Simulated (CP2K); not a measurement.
# CH3BFO (SMILES CB([O])F) at AM1

What is the energy change on altering one bond length of CH3BFO at AM1? The job is set up through an ASE script.

The calculation is run with CP2K 2026.2.

3 further runs of the same task are left out: 3 set aside as unsound or not needed.

### 1 Starting point

The species is CH3BFO (7 atoms), meant as a doublet with charge 0. As SMILES, `CB([O])F`. The coordinates come from a PBE0-D4/def2-TZVP relaxation.

Bond lengths: C1–B2 1.571 Å, B2–O3 1.337 Å, B2–F4 1.330 Å, C1–H5 1.089 Å, C1–H6 1.094 Å, C1–H7 1.094 Å. Angles: C1–B2–O3 117.1°, C1–B2–F4 122.3°, O3–B2–F4 120.6°, B2–C1–H5 114.0°, B2–C1–H6 108.3°, B2–C1–H7 108.3°, H5–C1–H6 109.0°, H5–C1–H7 109.0°, H6–C1–H7 108.1°.

### 2 Energy and forces at AM1

File molecule.xyz:

```xyz
7

C     -0.130900     0.669700    -0.104700
B      0.184800    -0.852800     0.123000
O      0.717500    -1.194100     1.301000
F     -0.059900    -1.775200    -0.803000
H      0.119000     1.305500     0.742900
H      0.428900     1.008800    -0.981400
H     -1.198100     0.770100    -0.323300
```

File calc.py:

```python
import numpy as np
from ase.io import read
from ase.calculators.cp2k import CP2K

atoms = read("molecule.xyz")
atoms.set_cell([9.9, 11.1, 10.3])
atoms.center()
cp2k_input = """
&FORCE_EVAL
  METHOD QUICKSTEP
  &DFT
    MULTIPLICITY 2
    LSD T
    &QS
      METHOD AM1
      EPS_DEFAULT 1.0E-10
      &SE
        &COULOMB
          CUTOFF [angstrom] 50
          RC_RANGE [angstrom] 0
        &END COULOMB
        &EXCHANGE
          CUTOFF [angstrom] 50
          RC_RANGE [angstrom] 0
        &END EXCHANGE
      &END SE
    &END QS
    &POISSON
      PERIODIC NONE
      POISSON_SOLVER ANALYTIC
    &END POISSON
    &SCF
      SCF_GUESS ATOMIC
      EPS_SCF 1.0E-07
      MAX_SCF 50
      &OT
        MINIMIZER DIIS
        PRECONDITIONER FULL_ALL
      &END OT
      &OUTER_SCF
        EPS_SCF 1.0E-07
        MAX_SCF 10
      &END OUTER_SCF
    &END SCF
    &PRINT
      &MOMENTS
        PERIODIC F
        REFERENCE COM
        MAX_MOMENT 1
      &END MOMENTS
      &MO_CUBES
        NLUMO 3
        NHOMO -1
        WRITE_CUBE F
      &END MO_CUBES
      &HIRSHFELD OFF
      &END HIRSHFELD
    &END PRINT
  &END DFT
  &SUBSYS
  &END SUBSYS
&END FORCE_EVAL
"""
calculator = CP2K(command="cp2k.psmp -s", label="molecule", inp=cp2k_input, basis_set=None, basis_set_file=None, potential_file=None, pseudo_potential=None, xc=None, cutoff=None, max_scf=None, charge=None, uks=False,
            force_eval_method=None, print_level="LOW", poisson_solver=None, stress_tensor=False)
atoms.calc = calculator
print("E / eV:", round(atoms.get_potential_energy(), 6))
forces = atoms.get_forces()
print(np.array2string(forces, precision=5, suppress_small=True))
print("largest force / (eV/A): %.4f" % np.linalg.norm(forces, axis=1).max())
```

The run is started by

```bash
OMP_NUM_THREADS=1 python calc.py
```

Output:

```text
E / eV: -1045.975991
[[ 0.07213 -0.77482 -0.11074]
 [-0.23354 -0.22204 -0.64808]
 [-0.44683 -0.0214  -1.09766]
 [ 0.51098  1.17982  1.66726]
 [ 0.29448  0.09422  0.76432]
 [ 0.49292 -0.04171 -0.52676]
 [-0.69014 -0.21407 -0.04833]]
largest force / (eV/A): 2.1054
```

molecule.out, cut to the lines that bear on the results:

```text
CP2K| version string:                                       CP2K version 2026.2
[...]
 GLOBAL| Method name                                                        CP2K
[...]
 GLOBAL| Run type                                                   ENERGY_FORCE
[...]
 *** WARNING in qs_kind_types.F:2264 :: Information provided in the input ***
 *** file regarding BASIS for KIND <C> will be ignored!                   ***
 *** WARNING in qs_kind_types.F:2264 :: Information provided in the input ***
 *** file regarding BASIS for KIND <B> will be ignored!                   ***
 *** WARNING in qs_kind_types.F:2264 :: Information provided in the input ***
 *** file regarding BASIS for KIND <O> will be ignored!                   ***
 *** WARNING in qs_kind_types.F:2264 :: Information provided in the input ***
 *** file regarding BASIS for KIND <F> will be ignored!                   ***
 *** WARNING in qs_kind_types.F:2264 :: Information provided in the input ***
[... 76 lines left out ...]
  Step     Update method      Time    Convergence         Total energy    Change
[...]
  *** SCF run converged in    16 steps ***
[...]
 SE_DIPOLE| Moment [Debye]          0.38869643      -1.47546244       0.42478892
 SE_DIPOLE| Derivative [a.u.]       0.00000000       0.00000000       0.00000000
 *** WARNING in qs_scf_post_se.F:140 :: Printing of MO cube files not ***
 *** implemented for Semi-Empirical method.                           ***
 ENERGY| Total FORCE_EVAL ( QS ) energy [hartree]            -38.438912074814453
[...]
```

It took 2.5 s on 1 thread of Intel Xeon 6975P-C (Granite Rapids), shared host; peak memory 0.19 GiB.

### 3 The distorted shape at the same level

File molecule.xyz:

```xyz
7

C     -0.081955     0.854199     0.080519
B      0.233745    -0.668301     0.308219
O      0.766445    -1.009601     1.486219
F     -0.059900    -1.775200    -0.803000
H      0.167945     1.489999     0.928119
H      0.477845     1.193299    -0.796181
H     -1.149155     0.954599    -0.138081
```

Edit calc.py of step 2 so:

```diff
@@ -5,3 +5,3 @@
 atoms = read("molecule.xyz")
-atoms.set_cell([9.9, 11.1, 10.3])
+atoms.set_cell([9.9, 11.3, 10.3])
 atoms.center()
@@ -11,4 +11,5 @@
   &DFT
+    CHARGE 0
     MULTIPLICITY 2
-    LSD T
+    UKS T
     &QS
@@ -35,3 +36,3 @@
       MAX_SCF 50
-      &OT
+      &OT ON
         MINIMIZER DIIS
@@ -63,3 +64,3 @@
 """
-calculator = CP2K(command="cp2k.psmp -s", label="molecule", inp=cp2k_input, basis_set=None, basis_set_file=None, potential_file=None, pseudo_potential=None, xc=None, cutoff=None, max_scf=None, charge=None, uks=False,
+calculator = CP2K(command="cp2k.psmp -s", label="qs", inp=cp2k_input, basis_set=None, basis_set_file=None, potential_file=None, pseudo_potential=None, xc=None, cutoff=None, max_scf=None, charge=None, uks=False,
             force_eval_method=None, print_level="LOW", poisson_solver=None, stress_tensor=False)
```

The run is started by

```bash
OMP_NUM_THREADS=1 python calc.py
```

Output:

```text
E / eV: -1043.9267
[[ 0.03145 -1.34334 -0.41261]
 [-1.01167 -4.631   -4.11916]
 [-0.93852 -0.0831  -2.31926]
 [ 1.80837  6.30053  6.65897]
 [ 0.31688  0.04692  0.80259]
 [ 0.4998  -0.0572  -0.54914]
 [-0.70631 -0.2328  -0.06139]]
largest force / (eV/A): 9.3439
```

qs.out, cut to the lines that bear on the results:

```text
CP2K| version string:                                       CP2K version 2026.2
[...]
 GLOBAL| Method name                                                        CP2K
[...]
 GLOBAL| Run type                                                   ENERGY_FORCE
[...]
 *** WARNING in qs_kind_types.F:2264 :: Information provided in the input ***
 *** file regarding BASIS for KIND <C> will be ignored!                   ***
 *** WARNING in qs_kind_types.F:2264 :: Information provided in the input ***
 *** file regarding BASIS for KIND <B> will be ignored!                   ***
 *** WARNING in qs_kind_types.F:2264 :: Information provided in the input ***
 *** file regarding BASIS for KIND <O> will be ignored!                   ***
 *** WARNING in qs_kind_types.F:2264 :: Information provided in the input ***
 *** file regarding BASIS for KIND <F> will be ignored!                   ***
 *** WARNING in qs_kind_types.F:2264 :: Information provided in the input ***
[... 76 lines left out ...]
  Step     Update method      Time    Convergence         Total energy    Change
[...]
  *** SCF run converged in    20 steps ***
[...]
 SE_DIPOLE| Moment [Debye]          0.22624394      -2.21225136      -0.23421742
 SE_DIPOLE| Derivative [a.u.]       0.00000000       0.00000000       0.00000000
 *** WARNING in qs_scf_post_se.F:140 :: Printing of MO cube files not ***
 *** implemented for Semi-Empirical method.                           ***
 ENERGY| Total FORCE_EVAL ( QS ) energy [hartree]            -38.363601980512612
[...]
```

Wall time 2.5 s (1 thread of Intel Xeon 6975P-C (Granite Rapids), shared host); peak memory 0.19 GiB.

### 4 What came out

At AM1:

```
                                                         quantity            value
                                        first shape: total energy     -38.43891 Eh
                                       first shape: dipole moment           1.58 D
                                   first shape: heat of formation  -124.3 kcal/mol
                                    distorted shape: total energy     -38.36360 Eh
                                   distorted shape: dipole moment           2.24 D
                               distorted shape: heat of formation   -77.0 kcal/mol
energy change with the B2–F4 bond stretched from 1.330 to 1.596 Å         2.049 eV
```

**Reading.** With the B2–F4 bond stretched from 1.330 to 1.596 Å the energy rises by 2.05 eV (198 kJ/mol). The first shape isn't relaxed at this level, so the change isn't measured from a minimum.
